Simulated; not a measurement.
# Es⁴⁺ in [Rn] 5f8 6f1: an all-electron calculation

Wanted: eigenvalues, radial structure and energy terms of the einsteinium ion Es4+.

Program: a radial shooting solver on a logarithmic mesh, Libxc functionals. Level of theory: Dirac Kohn-Sham, OLYP, spin-unpolarised, spherical densities, point nucleus; open shells fill j = l - 1/2 first. These are calculated values, not measurements, unless marked.

## 1. The system

| Property | Result |
| --- | --- |
| element | einsteinium (Z = 99) |
| charge | +4 |
| electrons | 95 |
| configuration | [Rn] 5f8 6f1 |

In the logs a row gives level, spin channel, occupation and eigenvalue; Etot, Ekin, Encl (electron-nucleus), Eh (Hartree) and Exc are energies, all in hartree; err is the last residual, it the number of iterations.

## 2. Self-consistent calculation

Input:

```text
Z 99
configuration [Rn] 5f8 6f1 7s0 6d0
relativity Dirac
functional optx,lyp
spin unpolarised
j_filling energy
nucleus point
c 137.035999084
```

Run with:

```
> python run_ks.py task.json out
```

The same process makes all the runs of this session.

Log:

```text
1s1/2   1   2.0000       -5108.79901944
2s1/2   1   2.0000        -983.79322372
2p1/2   1   2.0000        -950.32810902
2p3/2   1   4.0000        -746.15271310
3s1/2   1   2.0000        -255.67235109
3p1/2   1   2.0000        -240.57948136
3p3/2   1   4.0000        -192.61063544
3d3/2   1   4.0000        -169.67267387
3d5/2   1   6.0000        -160.39280807
4s1/2   1   2.0000         -69.42500248
4p1/2   1   2.0000         -62.50540600
4p3/2   1   4.0000         -49.52718961
4d3/2   1   4.0000         -38.81935606
4d5/2   1   6.0000         -36.50417746
4f5/2   1   6.0000         -22.38356227
4f7/2   1   8.0000         -21.74365707
5s1/2   1   2.0000         -17.54039133
5p1/2   1   2.0000         -14.70990621
5p3/2   1   4.0000         -11.35897656
5d3/2   1   4.0000          -7.25906398
5d5/2   1   6.0000          -6.75725026
5f5/2   1   6.0000          -2.22686306
5f7/2   1   2.0000          -2.14813826
6s1/2   1   2.0000          -4.07245084
6p1/2   1   2.0000          -3.17869061
6p3/2   1   4.0000          -2.55470517
6f5/2   1   1.0000          -0.66848474
6f7/2   1   0.0000          -0.66346572
7s1/2   1   0.0000          -1.35243117
6d3/2   1   0.0000          -1.49451646
6d5/2   1   0.0000          -1.43213330
Etot -34013.250273708145
Ekin 43777.14496034594
Encl -89581.76234246713
Eh 12350.526623748541
Exc -559.1595153354922
err 1.6382683803690463e-08
it 14
```

Residual by iteration: 3.3e+01, 1.7e+01, 1.9e+00, 9.2e-01, 2.7e-01, 5.6e-02, 5.3e-03, 2.6e-03, 1.9e-04, 7.9e-05, 7.4e-06, 2.4e-06, 1.6e-08, 1.6e-08.

## 3. Radial structure

From the orbitals of this run (lengths in bohr):

| level | occupation | energy (eV) | <r> | outermost maximum (interpolated) | 90 % within | nodes |
| --- | --- | --- | --- | --- | --- | --- |
| 1s1/2 | 2 | -139018 | 0.01217 | 0.00703 | 0.0227 | 0 |
| 2s1/2 | 2 | -26770 | 0.05021 | 0.0432 | 0.0800 | 1 |
| 2p1/2 | 2 | -25860 | 0.04023 | 0.0301 | 0.0688 | 0 |
| 2p3/2 | 4 | -20304 | 0.05148 | 0.0400 | 0.0838 | 0 |
| 3s1/2 | 2 | -6957.2 | 0.1313 | 0.122 | 0.194 | 2 |
| 3p1/2 | 2 | -6546.5 | 0.1228 | 0.113 | 0.187 | 1 |
| 3p3/2 | 4 | -5241.2 | 0.1430 | 0.132 | 0.214 | 1 |
| 3d3/2 | 4 | -4617.0 | 0.1227 | 0.101 | 0.191 | 0 |
| 3d5/2 | 6 | -4364.5 | 0.1285 | 0.106 | 0.198 | 0 |
| 4s1/2 | 2 | -1889.2 | 0.2834 | 0.272 | 0.406 | 3 |
| 4p1/2 | 2 | -1700.9 | 0.2807 | 0.267 | 0.407 | 2 |
| 4p3/2 | 4 | -1347.7 | 0.3192 | 0.304 | 0.461 | 2 |
| 4d3/2 | 4 | -1056.3 | 0.3130 | 0.290 | 0.463 | 1 |
| 4d5/2 | 6 | -993.33 | 0.3241 | 0.301 | 0.478 | 1 |
| 4f5/2 | 6 | -609.09 | 0.3072 | 0.251 | 0.472 | 0 |
| 4f7/2 | 8 | -591.68 | 0.3125 | 0.256 | 0.480 | 0 |
| 5s1/2 | 2 | -477.30 | 0.5769 | 0.553 | 0.813 | 4 |
| 5p1/2 | 2 | -400.28 | 0.5949 | 0.565 | 0.845 | 3 |
| 5p3/2 | 4 | -309.09 | 0.6750 | 0.639 | 0.958 | 3 |
| 5d3/2 | 4 | -197.53 | 0.7368 | 0.676 | 1.07 | 2 |
| 5d5/2 | 6 | -183.87 | 0.7635 | 0.699 | 1.11 | 2 |
| 6s1/2 | 2 | -110.82 | 1.229 | 1.14 | 1.73 | 5 |
| 6p1/2 | 2 | -86.497 | 1.340 | 1.23 | 1.91 | 4 |
| 6p3/2 | 4 | -69.517 | 1.543 | 1.41 | 2.19 | 4 |
| 5f5/2 | 6 | -60.596 | 1.008 | 0.821 | 1.56 | 1 |
| 5f7/2 | 2 | -58.454 | 1.031 | 0.836 | 1.59 | 1 |
| 6d3/2 | 0 | -40.668 | 1.973 | 1.73 | 2.87 | 3 |
| 6d5/2 | 0 | -38.970 | 2.048 | 1.79 | 2.98 | 3 |
| 7s1/2 | 0 | -36.802 | 2.674 | 2.51 | 3.74 | 6 |
| 6f5/2 | 1 | -18.190 | 3.635 | 3.22 | 5.30 | 2 |
| 6f7/2 | 0 | -18.054 | 3.675 | 3.27 | 5.36 | 2 |

The radial density on a logarithmic grid:

| r (bohr) | 4πr²ρ (e/bohr) |
| --- | --- |
| 0.000597 | 18.80 |
| 0.000964 | 33.89 |
| 0.00156 | 58.37 |
| 0.00250 | 92.81 |
| 0.00404 | 132.7 |
| 0.00652 | 159.2 |
| 0.0105 | 153.2 |
| 0.0170 | 139.5 |
| 0.0273 | 174.2 |
| 0.0441 | 189.2 |
| 0.0713 | 160.7 |
| 0.115 | 189.8 |
| 0.186 | 124.4 |
| 0.299 | 132.6 |
| 0.483 | 53.13 |
| 0.780 | 38.27 |
| 1.26 | 15.60 |
| 2.04 | 3.046 |
| 3.29 | 0.4075 |
| 5.28 | 0.1105 |

Radial Coulomb (F) and exchange (G) integrals, eV:

| integral | shells | value |
| --- | --- | --- |
| F0 | 6f5/2, 6f5/2 | 6.743 |
| F2 | 6f5/2, 6f5/2 | 3.669 |
| F4 | 6f5/2, 6f5/2 | 2.467 |
| F6 | 6f5/2, 6f5/2 | 1.834 |
| F0 | 6f5/2, 5f7/2 | 8.657 |
| F2 | 6f5/2, 5f7/2 | 1.524 |
| F4 | 6f5/2, 5f7/2 | 0.615 |
| F6 | 6f5/2, 5f7/2 | 0.371 |
| G0 | 6f5/2, 5f7/2 | 0.350 |
| G2 | 6f5/2, 5f7/2 | 0.429 |

X-ray form factor f at sin θ/λ (1/Å): 0.05: 94.00, 0.15: 87.79, 0.25: 79.28, 0.4: 66.66, 0.6: 54.17, 1: 38.85, 1.5: 27.53.

## 4. Results

```
                        quantity                   value
                    total energy     -34013.2503 hartree
exchange-correlation share of it                  1.64 %
                            −T/E                  1.2871
          highest occupied level       6f5/2, -18.190 eV
    most extended occupied level  6f5/2, <r> = 3.63 bohr
 radius at density 0.001 e/bohr³               4.33 bohr
    maxima of the radial density                       4
```

What this shows: 6 principal shells are occupied and 4 maxima appear in the radial density; where shells overlap, one shows as a shoulder or not at all. Relativity lifts −T/E to 1.287. This is not the tabulated ground configuration, so its levels and sizes aren't those of the ground state, and no measured value stands beside it.

The run behind this took 0.22 s (wall time) on one thread (processor not recorded).
